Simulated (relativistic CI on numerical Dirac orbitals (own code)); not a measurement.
**Es²⁺: one ion under different settings**

Aim: see what numerical and physical settings do to the SCF, the total energy and the lowest levels of Es²⁺.

Method: Dirac-Coulomb-Breit CI, KLI orbitals optimised for each configuration, model QED (radiative potential, 1s self-energy scaled to tabulated hydrogen-like ionisation energies), numerical settings as typed. Code: relativistic CI on numerical Dirac orbitals (own code) version 3.

### Step 1. Starting point

```
ion            : Es²⁺ (Es III)
nuclear charge : 99
electrons      : 97
isotope        : A = 252
```

### Step 2. The usual input

Input settings:

```ini
atom Es  Z=99  charge=2  electrons=97
nucleus A=252  rms_radius_fm=5.8505
hamiltonian dirac-coulomb  breit=on  qed=on  c_scale=1
orbitals kli  potential=per-configuration
slater_scale 1
correlation none
mixing on
grid step=0.0125 r_max=86.5
scf mixing=0.4 start=green max_iterations=150 tolerance=2e-08 node_fill=0.05
configurations
  [Rn] 5f11
end
```

Run with:

```bash
> python run_levels.py task.json out
```

One command runs all members of the session, one after another, from task.json.

The program writes no log. Results of the run, from its result record (rounded, main fields):

```text
{
  "status": "converged",
  "levels [i, E_cm, J2, conf, term, w_term, w_jj]": [
    [0, 0, 15, "5f11", "4I*", 0.9227, 0.8497],
    [1, 10427.679, 9, "5f11", "2G*", 0.3849, 0.9454],
    [2, 10661.36, 13, "5f11", "4I*", 0.9763, 0.9456],
    [3, 11576.304, 11, "5f11", "2H*", 0.5004, 0.6581],
    [4, 16103.181, 3, "5f11", "4S*", 0.3278, 0.9043],
    [5, 18704.977, 9, "5f11", "4I*", 0.4192, 0.8452],
    [6, 21305.376, 11, "5f11", "4I*", 0.4891, 0.3883],
    [7, 22732.748, 7, "5f11", "4F*", 0.8375, 0.9114],
    [8, 22841.466, 5, "5f11", "4F*", 0.5595, 0.4838],
    [9, 24336.927, 3, "5f11", "4S*", 0.4238, 0.9268],
    [10, 26793.691, 15, "5f11", "2K*", 0.816, 0.7673],
    [11, 27646.18, 9, "5f11", "4G*", 0.4313, 0.774],
    [12, 27843.936, 7, "5f11", "2G*", 0.3881, 0.4945],
    [13, 29613.116, 11, "5f11", "2H*", 0.5022, 0.5589],
    "... 16 more rows left out ..."
  ],
  "total_energy [Ha]": -33867.687208,
  "n_levels_all": 41,
  "overlap": 2.1201e-11,
  "scf_iterations": [14],
  "orbital_energies [Ha]": {"1s": -5088.53, "2s": -978.154, "2p1/2": -946.782, "2p3/2": -743.386, "3s": -253.104, "3p1/2": -238.489, "3p3/2": -190.748, "3d3/2": -167.76, "3d5/2": -158.517, "4s": -67.7839, "4p1/2": -60.9859, "4p3/2": -48.0731, "4d3/2": -37.343, "4d5/2": -35.0343, "4f5/2": -20.91, "4f7/2": -20.2738, "5s": -15.9843, "5p1/2": -13.1995, "5p3/2": -9.92689, "5d3/2": -5.85336, "5d5/2": -5.37062, "6s": -2.89637, "6p1/2": -2.07118, "6p3/2": -1.56074, "5f5/2": -0.974555, "5f7/2": -0.909982},
  "configurations [conf, odd, states, E_av_Ha, breit_Ha, qed_Ha]": [
    ["5f11", 1, 364, -33952.08751, 49.32, 35.25]
  ],
  "scf_steps of the first configuration [iteration, E_Ha, residual, outer_eigenvalue_Ha]": [
    [1, -33894.12569, 3.16, -3.104],
    [2, -33947.73493, 1.14, -1.811],
    [3, -33951.29823, 0.457, -1.597],
    [4, -33951.93994, 0.228, -1.63],
    [5, -33952.07268, 0.0893, -1.587],
    [6, -33952.07861, 0.0266, -1.55],
    [7, -33952.08348, 0.0145, -1.555],
    [8, -33952.08773, 0.00115, -1.561],
    [9, -33952.08762, 0.000576, -1.561],
    [10, -33952.08751, 5.67e-06, -1.561],
    [11, -33952.08751, 1.28e-06, -1.561],
    [12, -33952.08751, 4.21e-07, -1.561],
    [13, -33952.08751, 9.18e-08, -1.561],
    [14, -33952.08751, 4.75e-09, -1.561]
  ]
}
```

Wall time 0.16 s (1 thread of Neoverse-V2, shared host).

### Step 3. Grid step 0.02

Settings: those of step 2 with these lines changed.

```diff
@@ -7,3 +7,3 @@
 mixing on
-grid step=0.0125 r_max=86.5
+grid step=0.02 r_max=86.5
 scf mixing=0.4 start=green max_iterations=150 tolerance=2e-08 node_fill=0.05
```

Result record:

```text
{
  "status": "converged",
  "levels [i, E_cm, J2, conf, term, w_term]": [
    [0, 0, 15, "5f11", "4I*", 0.9227],
    [1, 10427.678, 9, "5f11", "2G*", 0.3849],
    [2, 10661.361, 13, "5f11", "4I*", 0.9763],
    [3, 11576.304, 11, "5f11", "2H*", 0.5004],
    [4, 16103.181, 3, "5f11", "4S*", 0.3278],
    [5, 18704.977, 9, "5f11", "4I*", 0.4192],
    [6, 21305.376, 11, "5f11", "4I*", 0.4891],
    [7, 22732.748, 7, "5f11", "4F*", 0.8375],
    "... 22 more rows left out ..."
  ],
  "total_energy [Ha]": -33867.686913,
  "n_levels_all": 41,
  "overlap": 5.44212e-10,
  "scf_iterations": [14],
  "orbital_energies [Ha]": {"1s": -5088.53, "2s": -978.154, "2p1/2": -946.782, "2p3/2": -743.386, "3s": -253.104, "3p1/2": -238.489, "3p3/2": -190.748, "3d3/2": -167.76, "3d5/2": -158.517, "4s": -67.7839, "4p1/2": -60.9859, "4p3/2": -48.0731, "4d3/2": -37.343, "4d5/2": -35.0343, "4f5/2": -20.91, "4f7/2": -20.2738, "5s": -15.9843, "5p1/2": -13.1995, "5p3/2": -9.92689, "5d3/2": -5.85336, "5d5/2": -5.37062, "6s": -2.89637, "6p1/2": -2.07118, "6p3/2": -1.56074, "5f5/2": -0.974555, "5f7/2": -0.909982},
  "configurations [conf, odd, states, E_av_Ha, breit_Ha, qed_Ha]": [
    ["5f11", 1, 364, -33952.08712, 49.32, 35.25]
  ],
  "scf_steps of the first configuration [iteration, E_Ha, residual, outer_eigenvalue_Ha]": [
    [1, -33894.12531, 3.16, -3.104],
    [2, -33947.73454, 1.14, -1.811],
    [3, -33951.29784, 0.457, -1.597],
    [4, -33951.93955, 0.228, -1.63],
    [5, -33952.07229, 0.0893, -1.587],
    [6, -33952.07822, 0.0266, -1.55],
    [7, -33952.08309, 0.0145, -1.555],
    [8, -33952.08735, 0.00116, -1.561],
    [9, -33952.08722, 0.000477, -1.561],
    [10, -33952.08712, 7.2e-06, -1.561],
    [11, -33952.08712, 9.4e-07, -1.561],
    [12, -33952.08712, 4.71e-07, -1.561],
    [13, -33952.08712, 4.26e-08, -1.561],
    [14, -33952.08712, 2.77e-09, -1.561]
  ]
}
```

It took 0.1 s on 1 thread of Neoverse-V2, shared host.

### Step 4. Iteration limit 30, speed-of-light factor 0.8, start potential bare

Input settings:

```ini
atom Es  Z=99  charge=2  electrons=97
nucleus A=252  rms_radius_fm=5.8505
hamiltonian dirac-coulomb  breit=on  qed=on  c_scale=0.8
orbitals kli  potential=per-configuration
slater_scale 1
correlation none
mixing on
grid step=0.0125 r_max=86.5
scf mixing=0.4 start=bare max_iterations=30 tolerance=2e-08 node_fill=0.05
configurations
  [Rn] 5f11
end
```

Result record:

```text
{
  "status": "converged",
  "levels [i, E_cm, J2, conf, term, w_term]": [
    [0, 0, 15, "5f11", "4I*", 0.8858],
    [1, 9115.5779, 9, "5f11", "2G*", 0.4214],
    [2, 11271.845, 11, "5f11", "2H*", 0.546],
    [3, 14027.654, 13, "5f11", "4I*", 0.9643],
    [4, 14464.305, 3, "5f11", "2P*", 0.3582],
    [5, 21712.958, 9, "5f11", "4I*", 0.3259],
    [6, 22405.877, 5, "5f11", "2D*", 0.4961],
    [7, 24245.502, 11, "5f11", "4G*", 0.4816],
    "... 22 more rows left out ..."
  ],
  "total_energy [Ha]": -37339.99749,
  "n_levels_all": 41,
  "overlap": 5.23234e-11,
  "scf_iterations": [27],
  "orbital_energies [Ha]": {"1s": -5923.12, "2s": -1228.17, "2p1/2": -1199.96, "2p3/2": -744.198, "3s": -315.887, "3p1/2": -300.79, "3p3/2": -193.129, "3d3/2": -169.064, "3d5/2": -154.471, "4s": -85.3248, "4p1/2": -77.8893, "4p3/2": -48.6772, "4d3/2": -37.5697, "4d5/2": -33.9109, "4f5/2": -19.8151, "4f7/2": -18.8746, "5s": -20.7342, "5p1/2": -17.5361, "5p3/2": -10.05, "5d3/2": -5.87111, "5d5/2": -5.11328, "6s": -3.89784, "6p1/2": -2.84878, "6p3/2": -1.56099, "5f5/2": -0.837193, "5f7/2": -0.750571},
  "configurations [conf, odd, states, E_av_Ha, breit_Ha, qed_Ha]": [
    ["5f11", 1, 364, -37513.05638, 92.34, 80.9]
  ],
  "scf_steps of the first configuration [iteration, E_Ha, residual, outer_eigenvalue_Ha]": [
    [1, -33118.82087, 23.7, -143.8],
    [2, -36217.83252, 14.9, -65.46],
    [3, -36191.11679, 18.5, -2.106],
    [4, -36503.34375, 14.1, -2.733],
    [5, -36939.36399, 10.3, -2.328],
    [6, -37441.30287, 3.73, -0.4467],
    [7, -37455.50203, 3.13, -0.555],
    [8, -37510.37659, 0.679, -1.084],
    [9, -37501.82671, 1.88, -1.011],
    [10, -37511.10504, 0.685, -1.713],
    ["...", "...", "...", "..."],
    [18, -37513.05622, 0.00112, -1.56],
    [19, -37513.05649, 0.0008, -1.561],
    [20, -37513.05613, 0.00133, -1.56],
    [21, -37513.05649, 0.000577, -1.561],
    [22, -37513.0564, 0.000114, -1.561],
    [23, -37513.05638, 3.05e-06, -1.561],
    [24, -37513.05638, 6.69e-07, -1.561],
    [25, -37513.05638, 5.93e-08, -1.561],
    [26, -37513.05638, 3.37e-08, -1.561],
    [27, -37513.05638, 1.23e-08, -1.561]
  ]
}
```

Run time: 0.26 s. Hardware: 1 thread of Neoverse-V2, shared host.

With a scaled speed of light this is not the real ion; the QED potentials keep the true α and change only through the orbitals.

### Step 5. Iteration limit 20

Input settings:

```ini
atom Es  Z=99  charge=2  electrons=97
nucleus A=252  rms_radius_fm=5.8505
hamiltonian dirac-coulomb  breit=on  qed=on  c_scale=1
orbitals kli  potential=per-configuration
slater_scale 1
correlation none
mixing on
grid step=0.0125 r_max=86.5
scf mixing=0.4 start=green max_iterations=20 tolerance=2e-08 node_fill=0.05
configurations
  [Rn] 5f11
end
```

Result record:

```text
{
  "status": "converged",
  "levels [i, E_cm, J2, conf, term, w_term]": [
    [0, 0, 15, "5f11", "4I*", 0.9227],
    [1, 10427.679, 9, "5f11", "2G*", 0.3849],
    [2, 10661.36, 13, "5f11", "4I*", 0.9763],
    [3, 11576.304, 11, "5f11", "2H*", 0.5004],
    [4, 16103.181, 3, "5f11", "4S*", 0.3278],
    [5, 18704.977, 9, "5f11", "4I*", 0.4192],
    [6, 21305.376, 11, "5f11", "4I*", 0.4891],
    [7, 22732.748, 7, "5f11", "4F*", 0.8375],
    "... 22 more rows left out ..."
  ],
  "total_energy [Ha]": -33867.687208,
  "n_levels_all": 41,
  "overlap": 2.1201e-11,
  "scf_iterations": [14],
  "orbital_energies [Ha]": {"1s": -5088.53, "2s": -978.154, "2p1/2": -946.782, "2p3/2": -743.386, "3s": -253.104, "3p1/2": -238.489, "3p3/2": -190.748, "3d3/2": -167.76, "3d5/2": -158.517, "4s": -67.7839, "4p1/2": -60.9859, "4p3/2": -48.0731, "4d3/2": -37.343, "4d5/2": -35.0343, "4f5/2": -20.91, "4f7/2": -20.2738, "5s": -15.9843, "5p1/2": -13.1995, "5p3/2": -9.92689, "5d3/2": -5.85336, "5d5/2": -5.37062, "6s": -2.89637, "6p1/2": -2.07118, "6p3/2": -1.56074, "5f5/2": -0.974555, "5f7/2": -0.909982},
  "configurations [conf, odd, states, E_av_Ha, breit_Ha, qed_Ha]": [
    ["5f11", 1, 364, -33952.08751, 49.32, 35.25]
  ],
  "scf_steps of the first configuration [iteration, E_Ha, residual, outer_eigenvalue_Ha]": [
    [1, -33894.12569, 3.16, -3.104],
    [2, -33947.73493, 1.14, -1.811],
    [3, -33951.29823, 0.457, -1.597],
    [4, -33951.93994, 0.228, -1.63],
    [5, -33952.07268, 0.0893, -1.587],
    [6, -33952.07861, 0.0266, -1.55],
    [7, -33952.08348, 0.0145, -1.555],
    [8, -33952.08773, 0.00115, -1.561],
    [9, -33952.08762, 0.000576, -1.561],
    [10, -33952.08751, 5.67e-06, -1.561],
    [11, -33952.08751, 1.28e-06, -1.561],
    [12, -33952.08751, 4.21e-07, -1.561],
    [13, -33952.08751, 9.18e-08, -1.561],
    [14, -33952.08751, 4.75e-09, -1.561]
  ]
}
```

Wall time 0.16 s (1 thread of Neoverse-V2, shared host).

### Step 6. Nuclear radius 58.5048

Input settings:

```ini
atom Es  Z=99  charge=2  electrons=97
nucleus A=252  rms_radius_fm=58.5048
hamiltonian dirac-coulomb  breit=on  qed=on  c_scale=1
orbitals kli  potential=per-configuration
slater_scale 1
correlation none
mixing on
grid step=0.0125 r_max=86.5
scf mixing=0.4 start=green max_iterations=50 tolerance=2e-08 node_fill=0.05
configurations
  [Rn] 5f11
end
```

Result record:

```text
{
  "status": "converged",
  "levels [i, E_cm, J2, conf, term, w_term]": [
    [0, 0, 15, "5f11", "4I*", 0.9219],
    [1, 10488.117, 9, "5f11", "2G*", 0.3859],
    [2, 10823.378, 13, "5f11", "4I*", 0.976],
    [3, 11679.251, 11, "5f11", "2H*", 0.5026],
    [4, 16204.516, 3, "5f11", "2P*", 0.3278],
    [5, 18929.83, 9, "5f11", "4I*", 0.417],
    [6, 21544.028, 11, "5f11", "4I*", 0.4903],
    [7, 22966.118, 7, "5f11", "4F*", 0.8372],
    "... 22 more rows left out ..."
  ],
  "total_energy [Ha]": -33191.56886,
  "n_levels_all": 41,
  "overlap": 2.17341e-11,
  "scf_iterations": [14],
  "orbital_energies [Ha]": {"1s": -4826.9, "2s": -932.336, "2p1/2": -941.337, "2p3/2": -744.929, "3s": -242.155, "3p1/2": -237.051, "3p3/2": -191.227, "3d3/2": -168.211, "3d5/2": -158.931, "4s": -64.7482, "4p1/2": -60.6096, "4p3/2": -48.2313, "4d3/2": -37.4842, "4d5/2": -35.1645, "4f5/2": -21.0162, "4f7/2": -20.3766, "5s": -15.1678, "5p1/2": -13.1083, "5p3/2": -9.97176, "5d3/2": -5.88802, "5d5/2": -5.40222, "6s": -2.73661, "6p1/2": -2.05816, "6p3/2": -1.56988, "5f5/2": -0.989514, "5f7/2": -0.92409},
  "configurations [conf, odd, states, E_av_Ha, breit_Ha, qed_Ha]": [
    ["5f11", 1, 364, -33264.30227, 46.36, 26.54]
  ],
  "scf_steps of the first configuration [iteration, E_Ha, residual, outer_eigenvalue_Ha]": [
    [1, -33208.97196, 3.11, -3.104],
    [2, -33260.3001, 1.09, -1.822],
    [3, -33263.58675, 0.426, -1.606],
    [4, -33264.16508, 0.221, -1.637],
    [5, -33264.2909, 0.0832, -1.594],
    [6, -33264.29368, 0.0261, -1.559],
    [7, -33264.29874, 0.0131, -1.564],
    [8, -33264.30246, 0.000979, -1.57],
    [9, -33264.30237, 0.000538, -1.57],
    [10, -33264.30226, 8.4e-06, -1.57],
    [11, -33264.30227, 2.14e-06, -1.57],
    [12, -33264.30227, 2.62e-07, -1.57],
    [13, -33264.30227, 5.2e-08, -1.57],
    [14, -33264.30227, 1.08e-08, -1.57]
  ]
}
```

It took 0.16 s on 1 thread of Neoverse-V2, shared host.

A bad setting: its result is shown only for the comparison.

### Step 7. The runs side by side

| setting | total energy less usual (Ha) | largest shift of a level among the lowest eight of both runs, same label and place (cm⁻¹) | SCF iterations | time | lowest level | kind of change |
| --- | --- | --- | --- | --- | --- | --- |
| usual | 0 | 0 | 14 | 0.16 s | 5f11 4I°15/2 | - |
| grid step 0.02 | 0.000295 | 0 | 14 | 0.1 s | 5f11 4I°15/2 | numerical |
| iteration limit 30, speed-of-light factor 0.8, start potential bare | -3.47e+03 | 3370 | 27 | 0.26 s | 5f11 4I°15/2 | unphysical constant |
| iteration limit 20 | 0 | 0 | 14 | 0.16 s | 5f11 4I°15/2 | numerical |
| nuclear radius 58.5048 | 676 | 239 | 14 | 0.16 s | 5f11 4I°15/2 | unsound |

### Step 8. Results

| quantity | value |
| --- | --- |
| lowest level, usual settings | 5f11 4I°15/2 |
| total energy | -33867.6872 Ha |
| first excitation | 10427.7 cm⁻¹ |

Among the runs whose levels can be followed, they move most under «iteration limit 30, speed-of-light factor 0.8, start potential bare» (unphysical constant), by up to 3370 cm⁻¹. No visible change in the result comes from «iteration limit 20». «Iteration limit 30, speed-of-light factor 0.8, start potential bare» costs 27 SCF iterations against 14. Only the listed configurations are in the model. Near neutrality, missing correlation can shift configurations against each other by thousands of cm⁻¹.
